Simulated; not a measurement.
# TiSi4Mo: a closer look at a trial structure, part 2 of 4

This session takes a relaxed cell of TiSi4Mo and sets out to fit an equation of state.

DFT PBE, scalar-relativistic, plane waves, PAW. Earlier steps stand in the parts before.

### Step 4. Point at V/V0 = 1.03

The input, input.yaml:

```yaml
crystal:
  lattice:
    - [3.2361095871, 0.0, 0.0]
    - [0.0, 3.2361095871, 0.0]
    - [0.0, 0.0, 8.2013971844]
  atoms:
    - { symbol: Ti, position: [0.0, 0.0, 0.0] }
    - { symbol: Si, position: [0.0, 0.0, 0.3363212888] }
    - { symbol: Si, position: [0.5, 0.5, 0.8266881374] }
    - { symbol: Si, position: [0.0, 0.0, 0.6636787112] }
    - { symbol: Si, position: [0.5, 0.5, 0.1733118626] }
    - { symbol: Mo, position: [0.5, 0.5, 0.5] }
basis:
  ecutwfc: 420
kpoints:
  mp_grid: { grid: [12, 12, 6] }
hamiltonian:
  xc: pbe
scf:
  occupations: { method: gaussian, width: 0.1 }
output:
  forces: true
  stress: true
  eigenvalues: true
relax:
  adjacent_minimum: "off"
  f_tol: 0.01
  max_steps: 30
  cell: { stress_tol: 0.1, fix: [volume] }
```

The run is started by

```
$ dft run input.yaml --threads 1 --pin off --max-ram 2560MiB --backend cpu --events-out ev --progress --plain --runs-dir out
```

The program printed (excerpt; [...] marks lines left out):

```text
[...]
relax step   4: F+E_penalty+E_count = -10001.56780903 eV  Δ(F+E_penalty+E_count) = -1.549e-6 eV  max|allowed force component| = 1.579e-4 eV/Å  Δτ_max = 0.0000 Å  P = -4.647 GPa  Ω = 85.888 Å³  fix = [volume]  reactions: volume -4.647 GPa  stress off target by 6.57e-3 GPa on what of the [...]
SCF converged after 7 iterations
Free energy (F): -10001.567809 eV
[...]
E sigma→0 (E₀):  -10001.561648 eV
[...]
    - [0.0, 0.0, 8.19437731187396]
  atoms:
    - { symbol: Ti, position: [1.888863915067104e-37, -2.6637824443254033e-38, 1.8727944070424457e-20] }
    - { symbol: Si, position: [5.375997296729449e-37, -4.1167546866847135e-38, 0.33723153589284116] }
    - { symbol: Si, position: [0.5, 0.5, 0.8260561195137386] }
    - { symbol: Si, position: [5.375997296729449e-37, -4.1167546866847135e-38, 0.662768464107159] }
    - { symbol: Si, position: [0.5, 0.5, 0.17394388048626136] }
    - { symbol: Mo, position: [0.5, 0.5, 0.5] }
```

Run time: 52 s. Hardware: 1 thread of Intel Xeon Platinum 8375C at 2.90GHz (Ice Lake), shared host; peak memory 0.57 GiB.

### Step 5. Point at V/V0 = 0.94

The input, input.yaml:

```yaml
crystal:
  lattice:
    - [3.1376675052, 0.0, 0.0]
    - [0.0, 3.1376675052, 0.0]
    - [0.0, 0.0, 7.9617965137]
  atoms:
    - { symbol: Ti, position: [0.0, 0.0, 0.0] }
    - { symbol: Si, position: [0.0, 0.0, 0.335293992] }
    - { symbol: Si, position: [0.5, 0.5, 0.8272595625] }
    - { symbol: Si, position: [0.0, 0.0, 0.664706008] }
    - { symbol: Si, position: [0.5, 0.5, 0.1727404375] }
    - { symbol: Mo, position: [0.5, 0.5, 0.5] }
basis:
  ecutwfc: 420
kpoints:
  mp_grid: { grid: [12, 12, 6] }
hamiltonian:
  xc: pbe
scf:
  occupations: { method: gaussian, width: 0.1 }
output:
  forces: true
  stress: true
  eigenvalues: true
relax:
  adjacent_minimum: "off"
  f_tol: 0.01
  max_steps: 30
  cell: { stress_tol: 0.1, fix: [volume] }
```

The run is started by

```
$ dft run input.yaml --threads 1 --pin off --max-ram 2560MiB --backend cpu --events-out ev --progress --plain --runs-dir out
```

The program printed (excerpt; [...] marks lines left out):

```text
[...]
relax step   4: F+E_penalty+E_count = -10001.43048040 eV  Δ(F+E_penalty+E_count) = +9.152e-7 eV  max|allowed force component| = 2.617e-3 eV/Å  Δτ_max = 0.0000 Å  P = +11.845 GPa  Ω = 78.384 Å³  fix = [volume]  reactions: volume +11.845 GPa  stress off target by 5.68e-3 GPa on what of the [...]
SCF converged after 7 iterations
Free energy (F): -10001.430480 eV
[...]
E sigma→0 (E₀):  -10001.424807 eV
[...]
    - [0.0, 0.0, 7.971387750012436]
  atoms:
    - { symbol: Ti, position: [-1.7800373949600355e-35, 9.490868669633976e-37, -1.5036052437739878e-20] }
    - { symbol: Si, position: [3.119498675887588e-36, 2.8072990485969973e-36, 0.3343742295995015] }
    - { symbol: Si, position: [0.5, 0.5, 0.8278111804529201] }
    - { symbol: Si, position: [2.6399600483692404e-36, 2.9871260339163777e-36, 0.6656257704004984] }
    - { symbol: Si, position: [0.5, 0.5, 0.1721888195470798] }
    - { symbol: Mo, position: [0.5, 0.5, 0.5] }
```

It took 52 s on 1 thread of Intel Xeon Platinum 8375C at 2.90GHz (Ice Lake), shared host; peak memory 0.56 GiB.

### Step 6. The cell scaled to 1.06 of its volume

The input, input.yaml:

```yaml
crystal:
  lattice:
    - [3.268627102, 0.0, 0.0]
    - [0.0, 3.268627102, 0.0]
    - [0.0, 0.0, 8.2731742352]
  atoms:
    - { symbol: Ti, position: [0.0, 0.0, 0.0] }
    - { symbol: Si, position: [0.0, 0.0, 0.3372315359] }
    - { symbol: Si, position: [0.5, 0.5, 0.8260561195] }
    - { symbol: Si, position: [0.0, 0.0, 0.6627684641] }
    - { symbol: Si, position: [0.5, 0.5, 0.1739438805] }
    - { symbol: Mo, position: [0.5, 0.5, 0.5] }
basis:
  ecutwfc: 420
kpoints:
  mp_grid: { grid: [12, 12, 6] }
hamiltonian:
  xc: pbe
scf:
  occupations: { method: gaussian, width: 0.1 }
output:
  forces: true
  stress: true
  eigenvalues: true
relax:
  adjacent_minimum: "off"
  f_tol: 0.01
  max_steps: 30
  cell: { stress_tol: 0.1, fix: [volume] }
```

The run is started by

```
$ dft run input.yaml --threads 1 --pin off --max-ram 2560MiB --backend cpu --events-out ev --progress --plain --runs-dir out
```

The program printed (excerpt; [...] marks lines left out):

```text
[...]
relax step   4: F+E_penalty+E_count = -10001.46375274 eV  Δ(F+E_penalty+E_count) = -1.217e-7 eV  max|allowed force component| = 8.502e-4 eV/Å  Δτ_max = 0.0000 Å  P = -8.574 GPa  Ω = 88.390 Å³  fix = [volume]  reactions: volume -8.574 GPa  stress off target by 1.61e-2 GPa on what of the [...]
SCF converged after 8 iterations
Free energy (F): -10001.463753 eV
[...]
E sigma→0 (E₀):  -10001.457417 eV
[...]
    - [0.0, 0.0, 8.268180882809137]
  atoms:
    - { symbol: Ti, position: [-7.250128378999568e-36, 4.507354944616133e-37, 0.0] }
    - { symbol: Si, position: [4.0278490994442046e-36, -4.699157282684905e-37, 0.33825225747039617] }
    - { symbol: Si, position: [0.5, 0.5, 0.8254282123556258] }
    - { symbol: Si, position: [2.6468722653490486e-36, -4.699157282684905e-37, 0.6617477425296039] }
    - { symbol: Si, position: [0.5, 0.5, 0.17457178764437425] }
    - { symbol: Mo, position: [0.5, 0.5, 0.5] }
```

Wall time 69 s (1 thread of Intel Xeon Platinum 8375C at 2.90GHz (Ice Lake), shared host); peak memory 0.56 GiB.

### Step 7. The same system, input altered

The input, input.yaml:

```yaml
crystal:
  lattice:
    - [3.2696139541, 0.0, 0.0]
    - [0.0, 3.2696139541, 0.0]
    - [0.0, 0.0, 8.2681808828]
  atoms:
    - { symbol: Ti, position: [0.0, 0.0, 0.0] }
    - { symbol: Si, position: [0.0, 0.0, 0.3382522575] }
    - { symbol: Si, position: [0.5, 0.5, 0.8254282124] }
    - { symbol: Si, position: [0.0, 0.0, 0.6617477425] }
    - { symbol: Si, position: [0.5, 0.5, 0.1745717876] }
    - { symbol: Mo, position: [0.5, 0.5, 0.5] }
basis:
  ecutwfc: 420
kpoints:
  mp_grid: { grid: [12, 12, 6] }
hamiltonian:
  xc: lda+u
scf:
  occupations: { method: gaussian, width: 0.1 }
  max_iter: 75
output:
  forces: true
  eigenvalues: true
  stress: true
```

The run is started by

```
$ dft run input.yaml --threads 1 --pin off --max-ram 2560MiB --backend cpu --events-out ev --progress --plain --runs-dir out
```

The program printed:

```text
Error: YAML parse error: error: line 18 column 7: hamiltonian.xc: unknown variant `lda+u`, expected one of `lda`, `lda-pw`, `pw92`, `pbe`, `pbesol`, `rpbe`, `revpbe`, `blyp`, `pbe0`, `revpbe0`, `b3lyp`, `b3lyp5`, `hse06`, `wpbeh`, `hiss`, `lc_wpbe`, `cam_b3lyp`, `hf`, `r2scan`, `r2scanh`, `r2scan0`, `r2scan50`
  --> <input>:18:7
   |
16 |   mp_grid: { grid: [12, 12, 6] }
17 | hamiltonian:
18 |   xc: lda+u
   |       ^ hamiltonian.xc: unknown variant `lda+u`, expected one of `lda`, `lda-pw`, `pw92`, `pbe`, `pbesol`, `rpbe`, `revpbe`, `blyp`, `pbe0`, `revpbe0`, `b3lyp`, `b3lyp5`, `hse06`, `wpbeh`, `hiss`, `lc_wpbe`, `cam_b3lyp`, `hf`, `r2scan`, `r2scanh`, `r2scan0`, `r2scan50`
19 | scf:
20 |   occupations: { method: gaussian, width: 0.1 }
   |
```

Wall time 0.04 s (1 thread of Intel Xeon Platinum 8375C at 2.90GHz (Ice Lake), shared host); peak memory 0.027 GiB.

### Step 8. Reading the log

Nothing was computed: the input was turned down at the start. The line that matters: «line 18 column 7: hamiltonian.xc: unknown variant `lda+u`, expected one of `lda`, `lda-pw`, `pw92`, `pbe`, `pbesol`, `rpbe`, `revpbe`, `blyp`, ...»

The suspect setting: hamiltonian.xc is lda+u. The functional or method isn't one that the program knows by that name.

What to do: set hamiltonian.xc to pbe. Any name on the list would pass the check; a listed functional of a like name need not be the same functional.

### Step 9. The cell scaled to 0.91 of its volume

The input, input.yaml:

```yaml
crystal:
  lattice:
    - [3.1020586335, 0.0, 0.0]
    - [0.0, 3.1020586335, 0.0]
    - [0.0, 0.0, 7.8856672597]
  atoms:
    - { symbol: Ti, position: [0.0, 0.0, 0.0] }
    - { symbol: Si, position: [0.0, 0.0, 0.3343742296] }
    - { symbol: Si, position: [0.5, 0.5, 0.8278111805] }
    - { symbol: Si, position: [0.0, 0.0, 0.6656257704] }
    - { symbol: Si, position: [0.5, 0.5, 0.1721888195] }
    - { symbol: Mo, position: [0.5, 0.5, 0.5] }
basis:
  ecutwfc: 420
kpoints:
  mp_grid: { grid: [12, 12, 6] }
hamiltonian:
  xc: pbe
scf:
  occupations: { method: gaussian, width: 0.1 }
output:
  forces: true
  stress: true
  eigenvalues: true
relax:
  adjacent_minimum: "off"
  f_tol: 0.01
  max_steps: 30
  cell: { stress_tol: 0.1, fix: [volume] }
```

The run is started by

```
$ dft run input.yaml --threads 1 --pin off --max-ram 2560MiB --backend cpu --events-out ev --progress --plain --runs-dir out
```

The program printed (excerpt; [...] marks lines left out):

```text
[...]
relax step   4: F+E_penalty+E_count = -10001.18832717 eV  Δ(F+E_penalty+E_count) = -3.641e-6 eV  max|allowed force component| = 2.843e-3 eV/Å  Δτ_max = 0.0000 Å  P = +19.378 GPa  Ω = 75.882 Å³  fix = [volume]  reactions: volume +19.378 GPa  stress off target by 9.22e-3 GPa on what of the [...]
SCF converged after 7 iterations
Free energy (F): -10001.188327 eV
[...]
E sigma→0 (E₀):  -10001.182835 eV
[...]
    - [0.0, 0.0, 7.896369141600806]
  atoms:
    - { symbol: Ti, position: [3.071940925860005e-36, 8.084055068052644e-38, 1.833203011284977e-20] }
    - { symbol: Si, position: [1.1317677095273702e-36, 8.084055068052644e-38, 0.33346704087034396] }
    - { symbol: Si, position: [0.5, 0.5, 0.8283694278561514] }
    - { symbol: Si, position: [1.1317677095273702e-36, 8.084055068052644e-38, 0.6665329591296563] }
    - { symbol: Si, position: [0.5, 0.5, 0.1716305721438488] }
    - { symbol: Mo, position: [0.5, 0.5, 0.5000000000000001] }
```

It took 71 s on 1 thread of Intel Xeon Platinum 8375C at 2.90GHz (Ice Lake), shared host; peak memory 0.54 GiB.

### Step 10. Changed: xc_grid 1, preconditioner ldos

Changes to input.yaml since step 9:

```diff
@@ -14,2 +14,3 @@
   ecutwfc: 420
+  xc_grid: 1
 kpoints:
@@ -20,6 +21,7 @@
   occupations: { method: gaussian, width: 0.1 }
+  mixing: { preconditioner: ldos }
 output:
   forces: true
+  eigenvalues: true
   stress: true
-  eigenvalues: true
 relax:
```

The run is started by

```
$ dft run input.yaml --threads 1 --pin off --max-ram 2560MiB --backend cpu --events-out ev --progress --plain --runs-dir out
```

The program printed:

```text
Warning: RAYON_NUM_THREADS=1 ignored (pool sized by the plan → 1); use --threads N
[... 10 set-up lines as earlier in the session ...]
Crystal: 6 atoms, lattice volume = 75.882 Å³
Basis set: ecut = 420 eV, 1483 PW (Γ)
Bands: 27, of which v1, the nominal top of the filled ones, is band 21 counted from 1 (20 counted from 0)
[... 1 set-up line as earlier in the session ...]
Space group: P4/mmm (ITA 123), of the structure as read, at distance tolerance 4.2e-5 Å
k-points: 112 of 864
[... 10 set-up lines as earlier in the session ...]
SCF iter   1: F=—  HF=-10001.227653 eV  |F-HF|=—  |Δ(HF+E_count)|=         —  Δρ=9.39e-3  dr2=4.81e-1  ethr=1.77e-3  ⟨swp⟩=6.5  Hψ=14080  notcnv=0  defer=1
SCF iter   2: F=—  HF=-10001.211497 eV  |F-HF|=—  |Δ(HF+E_count)|=   1.62e-2  Δρ=6.30e-3  dr2=2.58e-1  ethr=1.15e-3  ⟨swp⟩=2.4  Hψ=4702  notcnv=0  defer=134
SCF iter   3: F=—  HF=-10001.187487 eV  |F-HF|=—  |Δ(HF+E_count)|=   2.40e-2  Δρ=9.76e-4  dr2=2.63e-3  ethr=6.14e-4  ⟨swp⟩=2.1  Hψ=4136  notcnv=0  defer=135
SCF iter   4: F=—  HF=-10001.187038 eV  |F-HF|=—  |Δ(HF+E_count)|=   4.49e-4  Δρ=2.43e-4  dr2=7.23e-5  ethr=6.26e-6  ⟨swp⟩=2.0  Hψ=4325  notcnv=0  defer=127
SCF iter   5: F=—  HF=-10001.187031 eV  |F-HF|=—  |Δ(HF+E_count)|=   7.28e-6  Δρ=4.72e-5  dr2=8.73e-7  ethr=1.72e-7  ⟨swp⟩=2.5  Hψ=4429  notcnv=0  defer=125
SCF iter   6: F=-10001.187031 eV  HF=-10001.187031 eV  |F-HF|=2.66e-9  |Δ(HF+E_count)|=   1.88e-7  Δρ=8.19e-6  dr2=2.34e-8  ethr=2.38e-10  ⟨swp⟩=9.3  Hψ=13086  notcnv=0
SCF 1 converged in 6 iterations: F = -10001.187031 eV  dr2 = 2.34e-8
relax step   1: F+E_penalty+E_count = -10001.18703113 eV  Δ(F+E_penalty+E_count) = +0.000e0 eV  max|allowed force component| = 1.163e-1 eV/Å  Δτ_max = 0.0000 Å  P = +19.553 GPa  Ω = 75.882 Å³  fix = [volume]  reactions: volume +19.553 GPa  (6 SCF iters, dr2 threshold 1.00e-7 eV, accepted)
[... 2 set-up lines as earlier in the session ...]
iter 1 solved again at ethr=1.00e-5 eV; its pass at ethr=3.10e-3 eV (dr2=4.22e-3 eV) is discarded
SCF iter   1: F=—  HF=-10001.188592 eV  |F-HF|=—  |Δ(HF+E_count)|=         —  Δρ=1.04e-3  dr2=4.17e-3  ethr=1.00e-5  ⟨swp⟩=1.1  Hψ=12310  notcnv=0
SCF iter   2: F=—  HF=-10001.188398 eV  |F-HF|=—  |Δ(HF+E_count)|=   1.94e-4  Δρ=4.25e-4  dr2=8.07e-4  ethr=9.94e-6  ⟨swp⟩=1.8  Hψ=3348  notcnv=0
SCF iter   3: F=—  HF=-10001.188344 eV  |F-HF|=—  |Δ(HF+E_count)|=   5.40e-5  Δρ=7.92e-5  dr2=2.30e-5  ethr=1.92e-6  ⟨swp⟩=1.5  Hψ=3147  notcnv=0
SCF iter   4: F=—  HF=-10001.188339 eV  |F-HF|=—  |Δ(HF+E_count)|=   5.64e-6  Δρ=2.47e-5  dr2=8.18e-7  ethr=5.47e-8  ⟨swp⟩=1.4  Hψ=3081  notcnv=0
SCF iter   5: F=-10001.188339 eV  HF=-10001.188339 eV  |F-HF|=1.38e-8  |Δ(HF+E_count)|=   1.44e-7  Δρ=5.06e-6  dr2=2.39e-8  ethr=1.43e-9  ⟨swp⟩=5.4  Hψ=12389  notcnv=0
SCF 2 converged in 5 iterations: F = -10001.188339 eV  dr2 = 2.39e-8
relax step   2: F+E_penalty+E_count = -10001.18833851 eV  Δ(F+E_penalty+E_count) = -1.307e-3 eV  max|allowed force component| = 1.738e-2 eV/Å  Δτ_max = 0.0062 Å  P = +19.376 GPa  Ω = 75.882 Å³  energy of the carried Pulay correction = +5.711e-18 eV  fix = [volume]  reactions: volume +19.376 GPa  (5 SCF iters, dr2 threshold 6.00e-7 eV, accepted)
iter 1 solved again at ethr=4.05e-7 eV; its pass at ethr=3.10e-3 eV (dr2=1.70e-4 eV) is discarded
SCF iter   1: F=—  HF=-10001.188404 eV  |F-HF|=—  |Δ(HF+E_count)|=         —  Δρ=2.12e-4  dr2=1.75e-4  ethr=4.05e-7  ⟨swp⟩=2.2  Hψ=13181  notcnv=0
SCF iter   2: F=—  HF=-10001.188406 eV  |F-HF|=—  |Δ(HF+E_count)|=   1.70e-6  Δρ=1.37e-4  dr2=7.36e-5  ethr=4.05e-7  ⟨swp⟩=2.0  Hψ=3817  notcnv=0
SCF iter   3: F=—  HF=-10001.188390 eV  |F-HF|=—  |Δ(HF+E_count)|=   1.58e-5  Δρ=1.97e-5  dr2=9.69e-7  ethr=1.75e-7  ⟨swp⟩=2.3  Hψ=4017  notcnv=0
SCF iter   4: F=-10001.188390 eV  HF=-10001.188390 eV  |F-HF|=4.35e-8  |Δ(HF+E_count)|=   1.60e-7  Δρ=5.65e-6  dr2=5.12e-8  ethr=1.81e-10  ⟨swp⟩=5.0  Hψ=11708  notcnv=0
SCF 3 converged in 4 iterations: F = -10001.188390 eV  dr2 = 5.12e-8
relax step   3: F+E_penalty+E_count = -10001.18838950 eV  Δ(F+E_penalty+E_count) = -5.099e-5 eV  max|allowed force component| = 2.639e-3 eV/Å  Δτ_max = 0.0010 Å  P = +19.376 GPa  Ω = 75.882 Å³  energy of the carried Pulay correction = +5.711e-18 eV  fix = [volume]  reactions: volume +19.376 GPa  (4 SCF iters, dr2 threshold 7.60e-8 eV, accepted)
[... 1 set-up line as earlier in the session ...]
iter 1 solved again at ethr=3.71e-7 eV; its pass at ethr=3.10e-3 eV (dr2=1.56e-4 eV) is discarded
SCF iter   1: F=—  HF=-10001.188393 eV  |F-HF|=—  |Δ(HF+E_count)|=         —  Δρ=6.10e-6  dr2=5.19e-8  ethr=3.71e-7  ⟨swp⟩=3.0  Hψ=20947  notcnv=0
eigensolver tolerance schedule: the retry pair's looser diagonalisation over-reported the residual by 3000.06 of it (diagonalisation noise at 0.56 of the residual, at the tolerance the schedule requests for it); recorded, not acted on — ethr = c·dr2/N_el stays at c = 1.0e-1
SCF iter   2: F=—  HF=-10001.188393 eV  |F-HF|=—  |Δ(HF+E_count)|=   4.12e-8  Δρ=2.88e-6  dr2=8.98e-9  ethr=1.24e-10  ⟨swp⟩=2.2  Hψ=5299  notcnv=0
SCF iter   3: F=—  HF=-10001.188393 eV  |F-HF|=—  |Δ(HF+E_count)|=   2.23e-9  Δρ=1.18e-6  dr2=1.45e-9  ethr=2.14e-11  ⟨swp⟩=2.1  Hψ=5323  notcnv=0
SCF iter   4: F=-10001.188393 eV  HF=-10001.188393 eV  |F-HF|=1.62e-10  |Δ(HF+E_count)|=  4.06e-10  Δρ=3.09e-7  dr2=1.84e-10  ethr=1.00e-12  ⟨swp⟩=3.9  Hψ=12616  notcnv=0
SCF 4 converged in 4 iterations: F = -10001.188393 eV  dr2 = 1.84e-10
relax step   4: F+E_penalty+E_count = -10001.18839317 eV  Δ(F+E_penalty+E_count) = -3.674e-6 eV  max|allowed force component| = 2.603e-3 eV/Å  Δτ_max = 0.0000 Å  P = +19.376 GPa  Ω = 75.882 Å³  fix = [volume]  reactions: volume +19.376 GPa  stress off target by 8.49e-3 GPa on what of the cell is left free  SCF on the basis re-selected at this cell (its energy is not comparable with the rows above)  (4 SCF iters)
basis re-selected at this cell: Δ(F+E_penalty+E_count) = -3.674e-6 eV, ΔP = -0.000 GPa vs the last step (what re-selecting the basis moved, of the pressure what is left beyond the Pulay correction that the steps carried, after the strain that the cell walked since its last selection, with what the two solves' SCF thresholds leave and, on support functions, any second-order correction that the steps lacked; it is no measure of the basis error at this ecutwfc). This SCF's stress stands 8.49e-3 GPa from its target on what of the cell is left free (relax.cell.stress_tol is 1.00e-1 GPa) and its largest allowed force component is 2.60e-3 eV/Å (relax.f_tol is 1.00e-2 eV/Å): within both
SCF converged after 4 iterations
Free energy (F): -10001.188393 eV
Harris-Foulkes:  -10001.188393 eV  (|F-HF|=1.62e-10)
Internal energy: -10001.177410 eV  (E = F + TS)
E sigma→0 (E₀):  -10001.182902 eV
Entropy (-TS):   -0.010983 eV (-1.831 meV/atom)
Fermi energy:    15.369600 eV
--- Per-component energies (eV) ---
  E_band       = -103.436271
  E_kinetic    = 904.587917
  E_local      = -2093.283230  (includes V_loc(G=0)·N_el)
  E_nonlocal   = 253.111059
  E_hartree    = 857.366732
  E_xc         = -515.298517
  E_vxc        = -556.310625  (∫ρ·V_xc dr)
  E_paw        = -6300.996867  (= ΣΔE_a)
  E_vpaw       = -326.275121  (= ΣTr[D̂ρ^β])
  E_aug_tail   = 0.000178  (compensation charges beyond the density's cutoff)
  E_ewald      = -3106.664680
  E_smearing   = -0.010983  (= −TS)
  E_closure    = 0.000000  (closes the sum)
  Σ components = -10001.188393   (vs F -10001.188393, Δ=0.00e0)
--- Forces (eV/Å), atoms counted from 1 ---
  atom   1  Ti     0.00000000     0.00000000     0.00000000
  atom   2  Si     0.00000000     0.00000000    -0.00260315
  atom   3  Si     0.00000000     0.00000000    -0.00232451
  atom   4  Si     0.00000000     0.00000000     0.00260315
  atom   5  Si     0.00000000     0.00000000     0.00232451
  atom   6  Mo    -0.00000000    -0.00000000     0.00000000
  max |Σ_I F_I| component: 4.34e-19 eV/Å
--- Stress (GPa, compression-positive) ---
       19.379931      -0.000000       0.000000
       -0.000000      19.379931       0.000000
        0.000000       0.000000      19.367203
  P = ⅓ Tr σ = 19.3757 GPa (193.757 kbar)
--- Band table (eV; the first three rows and the last of 112) ---
  k-point 0: bands = ["-44.9448", "-40.4651", "-19.1798", "-18.9882", "-18.9882", "-16.8557", "-16.7036", "-16.7036", "2.0104", "3.6316", "5.8456", "9.6445", "12.0172", "12.1334", "13.5358", "13.5358", "14.1396", "14.4113", "15.6343", "15.6343", "16.1830", "16.1830", "16.4210", "17.9242", "18.9284", "19.5330", "20.0045"]
  k-point 1: bands = ["-44.9448", "-40.4651", "-19.1798", "-18.9882", "-18.9882", "-16.8557", "-16.7036", "-16.7036", "2.0770", "3.4378", "6.1189", "9.2812", "12.1372", "12.3287", "13.5678", "13.5678", "14.1776", "14.3932", "15.3219", "15.3219", "16.4214", "16.5971", "16.5971", "17.9234", "18.9710", "19.0648", "19.6025"]
  k-point 2: bands = ["-44.9448", "-40.4651", "-19.1797", "-18.9882", "-18.9882", "-16.8558", "-16.7036", "-16.7036", "2.2673", "3.0468", "6.7379", "8.5451", "12.1448", "12.8521", "13.6422", "13.6422", "14.2650", "14.3576", "14.9719", "14.9719", "16.4221", "17.2692", "17.2692", "17.9219", "18.4667", "18.8177", "18.8177"]
  k-point 111: bands = ["-44.8900", "-40.4218", "-19.2861", "-19.2861", "-19.0930", "-16.9072", "-16.9072", "-16.7928", "6.6460", "7.9051", "9.1235", "9.1235", "9.5881", "9.7186", "9.7186", "10.0251", "12.8874", "13.2796", "13.5814", "13.5814", "14.4093", "14.4093", "16.1858", "16.7273", "18.4560", "19.2301", "19.8190"]
--- Relaxed structure (3 steps of the walk, 3 accepted, 1 SCFs on fresh bases) ---
  F+E_penalty+E_count = -10001.18839317 eV   max|allowed force component| = 2.603e-3 eV/Å   (the final SCF, on the basis selected at the relaxed cell)
  cell:  # Å, volume = 75.8819 Å³
    - [3.099971223958378, -3.5279114766369126e-35, 0.0]
    - [-3.5279114766369126e-35, 3.099971223958378, 0.0]
    - [0.0, 0.0, 7.896290686748319]
  atoms:
    - { symbol: Ti, position: [-3.385198059747045e-36, 1.3742893615689495e-36, -1.1457518820531108e-21] }
    - { symbol: Si, position: [4.314864392573099e-36, 1.3742893615689495e-36, 0.3334602026703544] }
    - { symbol: Si, position: [0.5000000000000001, 0.5000000000000001, 0.8283798025119288] }
    - { symbol: Si, position: [4.375494805583494e-36, 1.3742893615689495e-36, 0.6665397973296459] }
    - { symbol: Si, position: [0.5000000000000001, 0.5000000000000001, 0.17162019748807136] }
    - { symbol: Mo, position: [0.5000000000000001, 0.5000000000000001, 0.5000000000000001] }
```

Wall time 62 s (1 thread of Intel Xeon Platinum 8375C at 2.90GHz (Ice Lake), shared host); peak memory 0.54 GiB.

| run | ending | energy change | pressure (GPa) | gap (eV) | force (eV/Å) | cycles | time |
| --- | --- | --- | --- | --- | --- | --- | --- |
| step 9 | converged | 0 | 19.4 | 0.00 | 0.00 | - | 71 s |
| variant | converged | 0.0 meV/atom | 19.4 | 0.00 | 0.00 | - | 62 s |

Changing the numerical grids and mixing leaves the energy as it was (0.0 meV/atom).

(Part 2 of 4 ends here.)
